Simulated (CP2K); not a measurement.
# GaH2SeClO (SMILES [OH][Ga]([Cl])[SeH]): GFN2-xTB

What is the vertical electron affinity of GaH2SeClO at GFN2-xTB? 

The results are computed with CP2K 2026.2.

2 further runs of the same task are left out: 1 that didn't finish, 1 set aside as unsound or not needed.

## (1) The molecule

GaH2SeClO has 6 atoms, charge 0, and is taken as a singlet. As SMILES, `[OH][Ga]([Cl])[SeH]`. The shape comes from GFN2-xTB, which is rough for such elements, and wasn't checked as a minimum. This is one conformer, not always the lowest.

Bond lengths: O1–Ga2 1.741 Å, Ga2–Cl3 2.073 Å, Ga2–Se4 2.335 Å, O1–H5 0.954 Å, Se4–H6 1.448 Å. Angles: O1–Ga2–Cl3 113.1°, O1–Ga2–Se4 118.5°, Cl3–Ga2–Se4 128.3°, Ga2–O1–H5 137.2°, Ga2–Se4–H6 92.0°.

## (2) Energy and forces at GFN2-xTB

Input file job.inp:

```
&GLOBAL
    PROJECT_NAME job
    RUN_TYPE ENERGY_FORCE
    PRINT_LEVEL MEDIUM
&END GLOBAL

&FORCE_EVAL
    METHOD QS
    &DFT
        ! Quickstep
        &QS
            METHOD XTB
            EPS_DEFAULT 1.0E-10
            &XTB
                GFN_TYPE TBLITE
                &TBLITE
                    METHOD GFN2
                &END TBLITE
                CHECK_ATOMIC_CHARGES F
            &END XTB
        &END QS
        ! cluster boundary conditions
        &POISSON
            PERIODIC NONE
            POISSON_SOLVER ANALYTIC
        &END POISSON
        &SCF
            SCF_GUESS ATOMIC
            EPS_SCF 1.0E-06
            MAX_SCF 150
            ADDED_MOS 8
            &DIAGONALIZATION
                ALGORITHM STANDARD
            &END DIAGONALIZATION
            &MIXING
                METHOD DIRECT_P_MIXING
                ALPHA 0.4
            &END MIXING
        &END SCF
        &PRINT
            &MOMENTS
                PERIODIC F
                REFERENCE COM
                MAX_MOMENT 1
            &END MOMENTS
            &MO ON
                ENERGIES T
                OCCUPATION_NUMBERS T
                NDIGITS 6
                &EACH
                    QS_SCF 0
                &END EACH
                ADD_LAST NUMERIC
            &END MO
            &HIRSHFELD OFF
            &END HIRSHFELD
        &END PRINT
    &END DFT
    ! structure
    &SUBSYS
        ! box in angstrom
        &CELL
            ABC 14.8 15.6 15.4
            PERIODIC NONE
        &END CELL
        &COORD
            O      1.061180    -0.222640    -0.994190
            Ga     0.168210    -0.511370     0.471880
            Cl     0.983400    -2.017760     1.638930
            Se    -1.727900     0.783870     0.896080
            H      0.983400     0.336610    -1.763290
            H     -1.468290     1.631280    -0.249400
        &END COORD
        &TOPOLOGY
            &CENTER_COORDINATES
            &END CENTER_COORDINATES
        &END TOPOLOGY
    &END SUBSYS
    ! extra output
    &PRINT
        &FORCES ON
        &END FORCES
    &END PRINT
&END FORCE_EVAL
```

Launch:

```bash
$ OMP_NUM_THREADS=1 cp2k.psmp -i job.inp -o job.out
```

Output:

```text
CP2K| version string:                                       CP2K version 2026.2
[...]
 GLOBAL| Method name                                                        CP2K
[...]
 GLOBAL| Run type                                                   ENERGY_FORCE
[...]
                             - Atoms:                                          6
[...]
                             - Spherical basis functions:                     33
[...]
 Number of electrons:                                                         24
[...]
  *** SCF run converged in    17 steps ***
[...]
  Fermi energy:                                                -0.32479412048378
[...]
 TB_DIPOLE| Moment [Debye]         -1.54382586       2.32857364      -1.26977944
 TB_DIPOLE| Derivative [a.u.]       0.00000000       0.00000000       0.00000000
[...]
 ENERGY| Total FORCE_EVAL ( QS ) energy [hartree]            -14.146756837485874
 FORCES| Atomic forces [hartree/bohr]
 FORCES|   Atom     x               y               z               |f|
 FORCES|      1  1.31564659E-06 -2.70328037E-05  3.92745371E-05   4.76968831E-05
 FORCES|      2  1.68952441E-04  2.11998258E-06 -6.43611786E-05   1.80808691E-04
 FORCES|      3 -3.59745956E-05 -6.54016950E-05 -3.76634546E-05   8.36067524E-05
 FORCES|      4 -9.88427939E-05  1.53833093E-04  1.82375816E-04   2.58254636E-04
 FORCES|      5  2.29646769E-05  3.50973000E-05  2.06506495E-05   4.67508949E-05
 FORCES|      6 -5.84153747E-05 -9.86158773E-05 -1.40276370E-04   1.81148854E-04
 FORCES| Sum     3.89906206E-17 -8.20605519E-17  4.85993624E-17
 FORCES| Total atomic force                                       1.03034464E-16
[...]
```

Run time: 0.28 s. Hardware: 1 thread of Arm Neoverse V1, shared host.

## (3) The doublet anion at the same level

Input file calc.inp:

```
&force_eval
   method QS
   &dft
      charge -1
      multiplicity 2
      uks T
      ! Quickstep
      &qs
         method XTB
         eps_default 1.0E-10
         &xtb
            gfn_type TBLITE
            &tblite
               method GFN2
            &end tblite
            check_atomic_charges F
         &end xtb
      &end qs
      &poisson
         periodic NONE
         poisson_solver ANALYTIC
      &end poisson
      ! self-consistent field
      &scf
         scf_guess ATOMIC
         eps_scf 1.0E-06
         max_scf 150
         added_mos 8
         &diagonalization
            algorithm STANDARD
         &end diagonalization
         &mixing
            method DIRECT_P_MIXING
            alpha 0.4
         &end mixing
         &smear ON
            method FERMI_DIRAC
            electronic_temperature [K] 300
         &end smear
      &end scf
      &print
         &moments
            periodic F
            reference COM
            max_moment 1
         &end moments
         &mo ON
            energies T
            occupation_numbers T
            ndigits 6
            &each
               qs_scf 0
            &end each
            add_last NUMERIC
         &end mo
         &hirshfeld OFF
         &end hirshfeld
      &end print
   &end dft
   &subsys
      &cell
         abc [angstrom] 14.8 15.6 15.4
         periodic NONE
      &end cell
      &coord
         O      1.061180    -0.222640    -0.994190
         Ga     0.168210    -0.511370     0.471880
         Cl     0.983400    -2.017760     1.638930
         Se    -1.727900     0.783870     0.896080
         H      0.983400     0.336610    -1.763290
         H     -1.468290     1.631280    -0.249400
      &end coord
      &topology
         &center_coordinates
         &end center_coordinates
      &end topology
   &end subsys
   &print
      &forces ON
      &end forces
   &end print
&end force_eval

&global
   project_name calc
   run_type ENERGY_FORCE
   print_level MEDIUM
&end global
```

Launch:

```bash
$ OMP_NUM_THREADS=1 cp2k.psmp calc.inp > calc.out
```

Output:

```text
CP2K| version string:                                       CP2K version 2026.2
[...]
 GLOBAL| Method name                                                        CP2K
[...]
 GLOBAL| Run type                                                   ENERGY_FORCE
[...]
                             - Atoms:                                          6
[...]
                             - Spherical basis functions:                     33
[...]
 Number of electrons:                                                         13
[...]
  *** SCF run converged in    16 steps ***
[...]
  Fermi energy:                                                -0.10318609484247
[...]
 TB_DIPOLE| Moment [Debye]         -0.90044390       1.69863662      -1.15483535
 TB_DIPOLE| Derivative [a.u.]       0.00000000       0.00000000       0.00000000
[...]
 ENERGY| Total FORCE_EVAL ( QS ) energy [hartree]            -14.346516242318499
 FORCES| Atomic forces [hartree/bohr]
 FORCES|   Atom     x               y               z               |f|
 FORCES|      1  1.26434506E-02  7.70185554E-03 -2.64898537E-02   3.03461327E-02
 FORCES|      2  1.34823237E-02 -3.85824139E-03 -8.41655653E-03   1.63553509E-02
 FORCES|      3  1.70786377E-02 -3.09470046E-02  2.29900605E-02   4.21656239E-02
 FORCES|      4 -5.20463548E-02  3.33064850E-02  1.41730082E-02   6.33957345E-02
 FORCES|      5  3.64857657E-03 -1.59727221E-03 -1.83128994E-03   4.38372129E-03
 FORCES|      6  5.19336628E-03 -4.60582229E-03 -4.25368495E-04   6.95453742E-03
 FORCES| Sum    -4.07660017E-17 -6.93889390E-18  3.34476370E-17
 FORCES| Total atomic force                                       5.31860843E-17
[...]
```

Wall time 0.3 s (1 thread of Arm Neoverse V1, shared host).

## (4) Summary of results

Level: GFN2-xTB.

| quantity | value |
| --- | --- |
| singlet GaH2SeClO: total energy | -14.14676 Eh |
| singlet GaH2SeClO: dipole moment (from atomic charges alone) | 3.07 D |
| singlet GaH2SeClO: HOMO energy | -11.20 eV |
| singlet GaH2SeClO: LUMO energy | -7.94 eV |
| singlet GaH2SeClO: HOMO–LUMO gap | 3.25 eV |
| singlet GaH2SeClO: largest force on an atom | 0.013 eV/Å |
| doublet anion: total energy | -14.34652 Eh |
| doublet anion: HOMO energy (highest over α and β) | -2.93 eV |
| doublet anion: LUMO energy (lowest over α and β) | -2.69 eV |
| doublet anion: largest force on an atom | 3.260 eV/Å |
| vertical electron affinity (to the doublet anion) | 5.436 eV |

At fixed nuclei the extra electron is bound by 5.44 eV (524 kJ/mol). A minimal valence basis can't be trusted even for the sign of an electron affinity. No empirical shift is applied, and without it xTB methods put this difference several eV too high. The dipole (singlet GaH2SeClO) comes from point charges on the atoms alone, without atomic dipoles, so it is partial.
